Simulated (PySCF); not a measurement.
# SbP3 (PPPSb tetrahedron) at 6 levels

We compute a comparison of 6 runs (HF/STO-3G, HF/3-21G, HF/def2-TZVP, B3LYP/def2-SVP, PBE0/def2-SVP, MP2/def2-TZVP) of SbP3 (PPPSb tetrahedron). Input form: a Python script.

The calculation is run with PySCF 2.14.0.

3 further runs of the same task are left out: 3 set aside as unsound or not needed.

**1. Starting point**

SbP3: 4 atoms, total charge 0, spin state singlet. Geometry: a GFN2-xTB relaxation, a rough one for these elements and not checked as a minimum.

Bond lengths: P1–P2 2.165 Å, P1–P3 2.163 Å, P2–P3 2.163 Å, P1–Sb4 2.520 Å, P2–Sb4 2.519 Å, P3–Sb4 2.518 Å. Some angles: P1–P2–P3 60.0°, P1–P2–Sb4 64.6°, P3–P2–Sb4 64.6°, P2–P1–P3 60.0°, P2–P1–Sb4 64.5°, P3–P1–Sb4 64.5°, P1–P3–P2 60.1°, P1–P3–Sb4 64.6°, P2–P3–Sb4 64.6°, P1–Sb4–P2 50.9°.

**2. Energy and gradient at HF/STO-3G (run 1)**

Contents of input.py:

```python
from pyscf import gto, scf

molecule = gto.M(
    atom=[
    ('P', (-0.406140, -0.640660, -1.133770)),
    ('P', (-0.835320, 1.071530, 0.119060)),
    ('P', (-0.349160, -0.834030, 1.019520)),
    ('Sb', (1.590620, 0.403160, -0.004810)),
],
    basis='sto-3g',
    verbose=4,
    max_memory=1860,
)

mf = scf.RHF(molecule)
mf.conv_tol = 1e-10
mf.kernel()
if not mf.converged:
    mf = mf.newton().run(mf.mo_coeff, mf.mo_occ)

e_final = mf.e_tot
print('Final energy', e_final)
grad = mf.nuc_grad_method().kernel()
dip = mf.dip_moment()
pop, q = mf.mulliken_pop()
```

Launch:

```console
$ OMP_NUM_THREADS=1 python input.py
```

What it wrote:

```text
PySCF version 2.14.0

[INPUT] num. atoms = 4
[INPUT] num. electrons = 96
[INPUT] charge = 0
[INPUT] spin (= nelec alpha-beta = 2S) = 0
[INPUT] symmetry False subgroup None
[INPUT] Mole.unit = angstrom
[INPUT] Symbol           X                Y                Z      unit          X                Y                Z       unit  Magmom
[INPUT]  1 P     -0.406140000000  -0.640660000000  -1.133770000000 AA   -0.767493368231  -1.210671938964  -2.142514788248 Bohr   0.0
[INPUT]  2 P     -0.835320000000   1.071530000000   0.119060000000 AA   -1.578526026372   2.024898234255   0.224990792391 Bohr   0.0
[INPUT]  3 P     -0.349160000000  -0.834030000000   1.019520000000 AA   -0.659816773653  -1.576088279671   1.926613578517 Bohr   0.0
[INPUT]  4 Sb     1.590620000000   0.403160000000  -0.004810000000 AA    3.005836168256   0.761861984380  -0.009089582659 Bohr   0.0

nuclear repulsion = 647.165160535924
number of shells = 26
number of NR pGTOs = 162
number of NR cGTOs = 54
basis = sto-3g
ecp = {}

[... 39 lines left out ...]
converged SCF energy = -7262.13583093863
Final energy -7262.135830938626
[... 10 lines left out ...]
Dipole moment(X, Y, Z, Debye): -1.52230, -0.38587,  0.00421
[... 20 lines left out ...]
pop of  2 P 2s            1.99700
pop of  2 P 3s            1.91060
pop of  2 P 2px           1.97716
pop of  2 P 2py           1.97755
pop of  2 P 2pz           1.97669
pop of  2 P 3px           1.00989
pop of  2 P 3py           1.06288
pop of  2 P 3pz           1.05695
pop of  3 Sb 1s           2.00000
pop of  3 Sb 2s           1.99992
pop of  3 Sb 3s           1.99959
pop of  3 Sb 4s           2.00135
pop of  3 Sb 5s           1.87789
pop of  3 Sb 2px          2.00006
pop of  3 Sb 2py          2.00004
pop of  3 Sb 2pz          2.00004
pop of  3 Sb 3px          1.99853
pop of  3 Sb 3py          1.99889
pop of  3 Sb 3pz          1.99892
pop of  3 Sb 4px          1.99613
pop of  3 Sb 4py          1.99675
pop of  3 Sb 4pz          1.99680
pop of  3 Sb 5px          0.99846
pop of  3 Sb 5py          1.11536
pop of  3 Sb 5pz          1.12417
pop of  3 Sb 3dxy         1.99990
pop of  3 Sb 3dyz         1.99997
pop of  3 Sb 3dz^2        1.99997
pop of  3 Sb 3dxz         1.99993
pop of  3 Sb 3dx2-y2      1.99994
pop of  3 Sb 4dxy         1.99714
pop of  3 Sb 4dyz         1.99911
pop of  3 Sb 4dz^2        1.99921
pop of  3 Sb 4dxz         1.99786
pop of  3 Sb 4dx2-y2      1.99842
 ** Mulliken atomic charges  **
charge of    0P =      0.03155
charge of    1P =      0.03147
charge of    2P =      0.03136
charge of    3Sb =     -0.09438
```

Wall time 5.1 s (1 thread of Intel Xeon at 2.70GHz, shared host); peak memory 0.13 GiB.

**3. Energy and gradient at HF/3-21G (run 2)**

Contents of run.py:

```python
import pyscf.grad
from pyscf import gto, scf

molecule = gto.M(
    atom='P -0.406140 -0.640660 -1.133770; P -0.835320 1.071530 0.119060; P -0.349160 -0.834030 1.019520; Sb 1.590620 0.403160 -0.004810',
    basis='3-21g',
    max_memory=1860,
    verbose=4,
)

hf = scf.RHF(molecule)
hf.conv_tol = 1e-10
hf.kernel()
if not hf.converged:
    hf = hf.newton().run(hf.mo_coeff, hf.mo_occ)

energy = hf.e_tot
print('Final energy', energy)
grad = hf.Gradients().kernel()
dip = hf.dip_moment()
pop, q = hf.mulliken_pop()
```

Launch:

```console
$ OMP_NUM_THREADS=1 python run.py
```

What it wrote:

```text
PySCF version 2.14.0

[INPUT] num. atoms = 4
[INPUT] num. electrons = 96
[INPUT] charge = 0
[INPUT] spin (= nelec alpha-beta = 2S) = 0
[INPUT] symmetry False subgroup None
[INPUT] Mole.unit = angstrom
[INPUT] Symbol           X                Y                Z      unit          X                Y                Z       unit  Magmom
[INPUT]  1 P     -0.406140000000  -0.640660000000  -1.133770000000 AA   -0.767493368231  -1.210671938964  -2.142514788248 Bohr   0.0
[INPUT]  2 P     -0.835320000000   1.071530000000   0.119060000000 AA   -1.578526026372   2.024898234255   0.224990792391 Bohr   0.0
[INPUT]  3 P     -0.349160000000  -0.834030000000   1.019520000000 AA   -0.659816773653  -1.576088279671   1.926613578517 Bohr   0.0
[INPUT]  4 Sb     1.590620000000   0.403160000000  -0.004810000000 AA    3.005836168256   0.761861984380  -0.009089582659 Bohr   0.0

nuclear repulsion = 647.165160535924
number of shells = 34
number of NR pGTOs = 162
number of NR cGTOs = 70
basis = 3-21g
ecp = {}

[... 39 lines left out ...]
converged SCF energy = -7302.60956690642
Final energy -7302.60956690642
[... 10 lines left out ...]
Dipole moment(X, Y, Z, Debye):  2.79495,  0.70795, -0.00768
[... 36 lines left out ...]
pop of  2 P 3pz           0.59772
pop of  2 P 4px           0.57635
pop of  2 P 4py           0.46309
pop of  2 P 4pz           0.44673
pop of  3 Sb 1s           1.99990
pop of  3 Sb 2s           1.99994
pop of  3 Sb 3s           1.99653
pop of  3 Sb 4s           1.99913
pop of  3 Sb 5s           0.97286
pop of  3 Sb 6s           0.98928
pop of  3 Sb 2px          1.99937
pop of  3 Sb 2py          1.99939
pop of  3 Sb 2pz          1.99939
pop of  3 Sb 3px          1.99841
pop of  3 Sb 3py          1.99848
pop of  3 Sb 3pz          1.99848
pop of  3 Sb 4px          1.98217
pop of  3 Sb 4py          1.98340
pop of  3 Sb 4pz          1.98349
pop of  3 Sb 5px          0.56760
pop of  3 Sb 5py          0.55796
pop of  3 Sb 5pz          0.55758
pop of  3 Sb 6px          0.18871
pop of  3 Sb 6py          0.32732
pop of  3 Sb 6pz          0.33732
pop of  3 Sb 3dxy         1.99942
pop of  3 Sb 3dyz         1.99982
pop of  3 Sb 3dz^2        1.99979
pop of  3 Sb 3dxz         1.99957
pop of  3 Sb 3dx2-y2      1.99958
pop of  3 Sb 4dxy         1.99730
pop of  3 Sb 4dyz         1.99901
pop of  3 Sb 4dz^2        1.99906
pop of  3 Sb 4dxz         1.99802
pop of  3 Sb 4dx2-y2      1.99833
 ** Mulliken atomic charges  **
charge of    0P =     -0.19087
charge of    1P =     -0.19112
charge of    2P =     -0.19140
charge of    3Sb =      0.57339
```

Wall time 6.6 s (1 thread of Intel Xeon at 2.70GHz, shared host); peak memory 0.14 GiB.

Runs 3 to 4 aren't shown in full; the table further down has their settings and results.

**4. Energy and forces at PBE0/def2-SVP (core potential) (run 5)**

Contents of job.py:

```python
from pyscf import gto, dft

mol = gto.Mole()
mol.atom = [
    ('P', (-0.406140, -0.640660, -1.133770)),
    ('P', (-0.835320, 1.071530, 0.119060)),
    ('P', (-0.349160, -0.834030, 1.019520)),
    ('Sb', (1.590620, 0.403160, -0.004810)),
]
mol.basis = 'def2-svp'
mol.verbose = 4
mol.max_memory = 1860
mol.charge = 0
mol.ecp = {'Sb': 'def2-svp'}
mol.spin = 0
mol.build()

mf = dft.RKS(mol)
mf.xc = 'pbe0'
mf.grids.level = 5
mf.conv_tol = 1e-10
mf.kernel()
if not mf.converged:
    mf = mf.newton().run(mf.mo_coeff, mf.mo_occ)

energy = mf.e_tot
print('E(%s) = %.9f' % ('PBE0', energy))
grad = mf.nuc_grad_method().kernel()
mf.analyze()
```

Launch:

```console
$ OMP_NUM_THREADS=1 python job.py
```

What it wrote:

```text
PySCF version 2.14.0

[INPUT] num. atoms = 4
[INPUT] num. electrons = 68
[INPUT] charge = 0
[INPUT] spin (= nelec alpha-beta = 2S) = 0
[INPUT] symmetry False subgroup None
[INPUT] Mole.unit = angstrom
[INPUT] Symbol           X                Y                Z      unit          X                Y                Z       unit  Magmom
[INPUT]  1 P     -0.406140000000  -0.640660000000  -1.133770000000 AA   -0.767493368231  -1.210671938964  -2.142514788248 Bohr   0.0
[INPUT]  2 P     -0.835320000000   1.071530000000   0.119060000000 AA   -1.578526026372   2.024898234255   0.224990792391 Bohr   0.0
[INPUT]  3 P     -0.349160000000  -0.834030000000   1.019520000000 AA   -0.659816773653  -1.576088279671   1.926613578517 Bohr   0.0
[INPUT]  4 Sb     1.590620000000   0.403160000000  -0.004810000000 AA    3.005836168256   0.761861984380  -0.009089582659 Bohr   0.0

nuclear repulsion = 382.505986001923
number of shells = 34
number of NR pGTOs = 169
number of NR cGTOs = 80
basis = def2-svp
ecp = {'Sb': 'def2-svp'}

[... 77 lines left out ...]
DFT Exchange-Correlation Energy =      -88.820753762165580
[... 9 lines left out ...]
MO #8   energy= -4.77234427586216  occ= 2
[... 7 lines left out ...]
MO #16  energy= -4.77056395521776  occ= 2
[... 7 lines left out ...]
MO #24  energy= -1.33119941916538  occ= 2
[... 7 lines left out ...]
MO #32  energy= -0.294261856673155 occ= 2
[... 7 lines left out ...]
MO #40  energy= 0.0161452966507471 occ= 0
[... 7 lines left out ...]
MO #48  energy= 0.355951510389512  occ= 0
[... 7 lines left out ...]
MO #56  energy= 0.477232567419585  occ= 0
[... 7 lines left out ...]
MO #64  energy= 0.679249137135877  occ= 0
[... 7 lines left out ...]
MO #72  energy= 0.944000344570793  occ= 0
[... 7 lines left out ...]
MO #80  energy= 54.3871497862155   occ= 0
[... 48 lines left out ...]
pop of  2 P 4px           0.02145
pop of  2 P 4py           0.00841
pop of  2 P 4pz           0.00607
pop of  2 P 3dxy          0.02170
pop of  2 P 3dyz          0.01593
pop of  2 P 3dz^2         0.01693
pop of  2 P 3dxz          0.01784
pop of  2 P 3dx2-y2       0.01157
pop of  3 Sb 4s           1.79795
pop of  3 Sb 5s           1.93634
pop of  3 Sb 6s           0.10193
pop of  3 Sb 7s           0.16408
pop of  3 Sb 4px          0.02140
pop of  3 Sb 4py          0.36922
pop of  3 Sb 4pz          0.37250
pop of  3 Sb 5px          1.81777
pop of  3 Sb 5py          1.63611
pop of  3 Sb 5pz          1.63676
pop of  3 Sb 6px          0.20416
pop of  3 Sb 6py          0.25656
pop of  3 Sb 6pz          0.57263
pop of  3 Sb 7px          0.59777
pop of  3 Sb 7py          0.04389
pop of  3 Sb 7pz          0.01887
pop of  3 Sb 4dxy         1.77241
pop of  3 Sb 4dyz         1.77438
pop of  3 Sb 4dz^2        1.78414
pop of  3 Sb 4dxz         1.78242
pop of  3 Sb 4dx2-y2      1.99977
pop of  3 Sb 5dxy         0.21270
pop of  3 Sb 5dyz         0.21223
pop of  3 Sb 5dz^2        0.18186
pop of  3 Sb 5dxz         0.19183
pop of  3 Sb 5dx2-y2      0.00261
 ** Mulliken atomic charges  **
charge of    0P =     -0.51540
charge of    1P =     -0.50880
charge of    2P =     -0.51351
charge of    3Sb =      1.53772
Dipole moment(X, Y, Z, Debye):  1.57030,  0.39751, -0.00361
```

Wall time 35 s (1 thread of Intel Xeon at 2.70GHz, shared host); peak memory 0.78 GiB.

**5. Energy and forces at MP2/def2-TZVP (core potential) (run 6)**

Contents of job.py:

```python
# PPPSb tetrahedron
from pyscf import gto, mp

system = gto.Mole()
system.atom = '''
P     -0.767493    -1.210672    -2.142515
P     -1.578526     2.024898     0.224991
P     -0.659817    -1.576088     1.926614
Sb     3.005836     0.761862    -0.009090
'''
system.verbose = 3
system.unit = 'bohr'
system.ecp = {'Sb': 'def2-svp'}
system.basis = 'def2-tzvp'
system.max_memory = 1860
system.build()

mf = system.RHF()
mf.conv_tol = 1e-10
mf.kernel()
if not mf.converged:
    mf = mf.newton().run(mf.mo_coeff, mf.mo_occ)

pt = mp.MP2(mf, frozen=19).run()
e_tot = pt.e_tot
print('E = %.10f Eh' % e_tot)
grad = pt.nuc_grad_method().kernel()
dip = mf.dip_moment()
pop, q = mf.mulliken_pop()
```

Launch:

```console
$ OMP_NUM_THREADS=1 python job.py
```

What it wrote:

```text
converged SCF energy = -1261.55176293841
[... 10 lines left out ...]
Dipole moment(X, Y, Z, Debye):  1.30456,  0.33005, -0.00238
[... 127 lines left out ...]
pop of  3 Sb 7px          0.43275
pop of  3 Sb 7py          0.53525
pop of  3 Sb 7pz          0.54267
pop of  3 Sb 8px          0.09532
pop of  3 Sb 8py          0.15542
pop of  3 Sb 8pz          0.15977
pop of  3 Sb 4dxy         1.80785
pop of  3 Sb 4dyz         1.80832
pop of  3 Sb 4dz^2        1.80815
pop of  3 Sb 4dxz         1.80795
pop of  3 Sb 4dx2-y2      1.80779
pop of  3 Sb 5dxy         0.19553
pop of  3 Sb 5dyz         0.19019
pop of  3 Sb 5dz^2        0.19007
pop of  3 Sb 5dxz         0.19453
pop of  3 Sb 5dx2-y2      0.19230
pop of  3 Sb 6dxy         0.03459
pop of  3 Sb 6dyz         0.02706
pop of  3 Sb 6dz^2        0.02034
pop of  3 Sb 6dxz         0.03135
pop of  3 Sb 6dx2-y2      0.01728
pop of  3 Sb 4f-3         0.00623
pop of  3 Sb 4f-2         0.00559
pop of  3 Sb 4f-1         0.00135
pop of  3 Sb 4f+0         0.00274
pop of  3 Sb 4f+1         0.00510
pop of  3 Sb 4f+2         0.00460
pop of  3 Sb 4f+3         0.00606
pop of  3 Sb 5f-3         0.00039
pop of  3 Sb 5f-2         0.00029
pop of  3 Sb 5f-1         0.00005
pop of  3 Sb 5f+0         0.00016
pop of  3 Sb 5f+1         0.00025
pop of  3 Sb 5f+2         0.00021
pop of  3 Sb 5f+3         0.00030
 ** Mulliken atomic charges  **
charge of    0P =     -0.08851
charge of    1P =     -0.08871
charge of    2P =     -0.08865
charge of    3Sb =      0.26588
```

It took 2.2 min on 1 thread of Intel Xeon at 2.70GHz, shared host; peak memory 1.9 GiB.

**6. The series**

```
run                            level  core potential  integration grid   energy (Eh)  dipole moment (D) of the reference  HOMO energy (eV)  LUMO energy (eV)  wall time
  1                        HF/STO-3G               –                 –  -7262.135831                                1.57             -5.77              6.08      5.1 s
  2                         HF/3-21G               –                 –  -7302.609567                                2.88             -9.46              0.64      6.6 s
  3    HF/def2-TZVP (core potential)        def2-svp                 –  -1261.551763                                1.35             -8.75              1.27       78 s
  4  B3LYP/def2-SVP (core potential)        def2-svp                 5  -1264.164715                                1.43             -6.74             -1.52       29 s
  5   PBE0/def2-SVP (core potential)        def2-svp                 5  -1263.675773                                1.62             -7.07             -1.45       35 s
  6   MP2/def2-TZVP (core potential)        def2-svp                 –  -1262.338169                                1.35             -8.75              1.27    2.2 min
```

**7. Results**

```
                                           quantity           value
                                run 6: total energy  -1262.33817 Eh
        run 6: dipole moment (Hartree–Fock density)          1.35 D
         run 6: HOMO energy (Hartree–Fock orbitals)        -8.75 eV
         run 6: LUMO energy (Hartree–Fock orbitals)         1.27 eV
       run 6: HOMO–LUMO gap (Hartree–Fock orbitals)        10.02 eV
run 6: correlation energy (19 core orbitals frozen)      -786.4 mEh
                    run 6: largest force on an atom      0.894 eV/Å
```

**Reading.** Over runs 1, 2, 3, 4, 5 the dipole moment (its size) runs from 1.35 D (HF/def2-TZVP) to 2.88 D (HF/3-21G). The two ends differ in basis and core potential. Over runs 1, 2, 3, 4, 5 the HOMO–LUMO gap runs from 5.23 eV (B3LYP/def2-SVP) to 11.85 eV (HF/STO-3G). The two ends differ in method and basis and core potential. Totals of different functionals can't be ranked against each other. Some runs of one species differ in core potentials or relativity; totals across that change don't compare. In run 1 the basis is minimal, so the values are rough. In runs 1, 2 relativity is left out where basis or elements ask for it. All runs together took 4.8 min, the longest 2.2 min.
